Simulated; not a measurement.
This script drives the DFT code, driven from Python.

`run_freq.py`
```python
"""Vibrations and zero-point energy of CH3BO3."""

import itertools

import dft as az
from ase import Atoms
from ase.data import atomic_numbers, covalent_radii
import numpy as np


def main() -> None:
    atoms = Atoms(["O", "C", "B", "O", "O", "H", "H", "H"], positions=[
        [-0.2377, 0.3469, 2.071],
        [0.2349, 0.6694, 0.9935],
        [-0.0969, -0.178, -0.2956],
        [0.6426, 0.1739, -1.5565],
        [-0.9753, -1.3251, -0.2252],
        [0.9175, 1.5315, 0.9315],
        [1.4381, -0.3549, -1.5585],
        [-1.831, -0.9208, -0.416],
    ])
    mol = az.Crystal.molecule_from_ase(atoms)

    base = mol.calculation().basis(gaussian="def2-SVP").functional("PBE")
    symbols = [site.symbol for site in mol.cartesian_sites]
    start = np.array([site.position_ang for site in mol.cartesian_sites], dtype=float)
    rep = base.relax(force_tolerance=0.003, max_steps=100).run().report
    end = np.array(rep["positions_ang"])

    # pairs closer than 1.2 times the sum of covalent radii, before or after
    radius = [covalent_radii[atomic_numbers[s]] for s in symbols]
    span = lambda where, i, j: np.linalg.norm(where[i] - where[j])
    bonded = [(i, j) for i, j in itertools.combinations(range(len(symbols)), 2) if min(span(start, i, j), span(end, i, j)) < 1.2 * (radius[i] + radius[j])]
    print("pair        before    after (A)")
    for i, j in bonded:
        print(f"{symbols[i]}{i}-{symbols[j]}{j}".ljust(10), f"{span(start, i, j):8.4f} {span(end, i, j):8.4f}")
    for first, second in list(itertools.combinations(bonded, 2)):
        shared = set(first) & set(second)
        if shared and symbols[(j := shared.pop())] != "H":
            i, k = sorted((set(first) | set(second)) - {j})
            u, v = end[i] - end[j], end[k] - end[j]
            angle = np.degrees(np.arccos(np.clip(u @ v / np.linalg.norm(u) / np.linalg.norm(v), -1, 1)))
            print(f"final angle {symbols[i]}{i}-{symbols[j]}{j}-{symbols[k]}{k}: {angle:.2f} deg")

    # frequencies need a stationary point, so they are taken at the relaxed geometry
    minimum = az.Crystal.molecule()
    for symbol, place in zip(symbols, end):
        minimum = minimum.atom(symbol, place.tolist())
    vibrating = (
        minimum.calculation()
        .basis(gaussian="def2-SVP")  # atom-centred Gaussian functions
        .functional("PBE")
        .phonons(temperatures=(100, 500, 100))
    )
    vib = vibrating.run().report["vibrations"]
    sums = vib["harmonic_sums"]
    modes = [m["omega_inv_cm"] for m in sums["modes_at_gamma"] if m["rigid_motion"] == "no"]
    print("frequencies (1/cm):", " ".join(f"{w:.0f}" for w in modes))
    print("imaginary modes:", sum(w < 0 for w in modes), " zero-point energy:", round(sums["zero_point_energy_ev"], 4), "eV")
    print("T (K)   F_vib (eV)   S_vib (meV/K)   C_vib (meV/K)")
    for row in zip(sums["temperatures_k"], sums["vibrational_free_energy_ev"], vib["entropy_ev_per_k"], vib["heat_capacity_ev_per_k"]):
        print(f"{row[0]:6.1f} {row[1]:11.4f} {1000 * row[2]:13.4f} {1000 * row[3]:15.4f}")

    # all hydrogen replaced by deuterium
    heavier = vibrating.phonons(masses={"H": 2.014102}).run().report["vibrations"]["harmonic_sums"]
    print("deuterated (1/cm):", " ".join(f"{m['omega_inv_cm']:.0f}" for m in heavier["modes_at_gamma"] if m["rigid_motion"] == "no"))
    print("zero-point energy falls by", round(sums["zero_point_energy_ev"] - heavier["zero_point_energy_ev"], 4), "eV")


if __name__ == "__main__":
    main()
```

It is started by `python run_freq.py`. Estimate its wall time and peak memory on 1 thread of Arm Neoverse V2, on a shared host.

It took about 2.4 min, with a peak of 0.2 GiB, for 3 runs of the engine.

`python run_freq.py` gives:
```text
pair        before    after (A)
O0-C1        1.2200   1.2291
C1-B2        1.5780   1.6150
C1-H5        1.1014   1.1329
B2-O3        1.5035   1.3613
B2-O4        1.4465   1.3616
O3-H6        0.9552   0.9763
O4-H7        0.9654   0.9857
final angle O0-C1-B2: 117.69 deg
final angle O0-C1-H5: 119.75 deg
final angle B2-C1-H5: 122.56 deg
final angle C1-B2-O3: 120.94 deg
final angle C1-B2-O4: 115.29 deg
final angle O3-B2-O4: 123.76 deg
final angle B2-O3-H6: 111.97 deg
final angle B2-O4-H7: 106.27 deg
frequencies (1/cm): 155 206 372 453 544 613 713 778 927 984 1043 1299 1366 1497 1718 2791 3554 3712
imaginary modes: 0  zero-point energy: 1.4087 eV
T (K)   F_vib (eV)   S_vib (meV/K)   C_vib (meV/K)
 100.0      1.4072        0.0557          0.1223
 200.0      1.3947        0.2005          0.3213
 300.0      1.3664        0.3684          0.5164
 400.0      1.3209        0.5404          0.6816
 500.0      1.2585        0.7073          0.8131
deuterated (1/cm): 140 193 344 364 512 514 526 675 802 810 838 1032 1300 1483 1709 2060 2586 2701
zero-point energy falls by 0.2563 eV
```

The frequencies are harmonic and unscaled, in a modest basis. The result belongs to the one conformer reached from this start, and soft torsions count as harmonic oscillators.
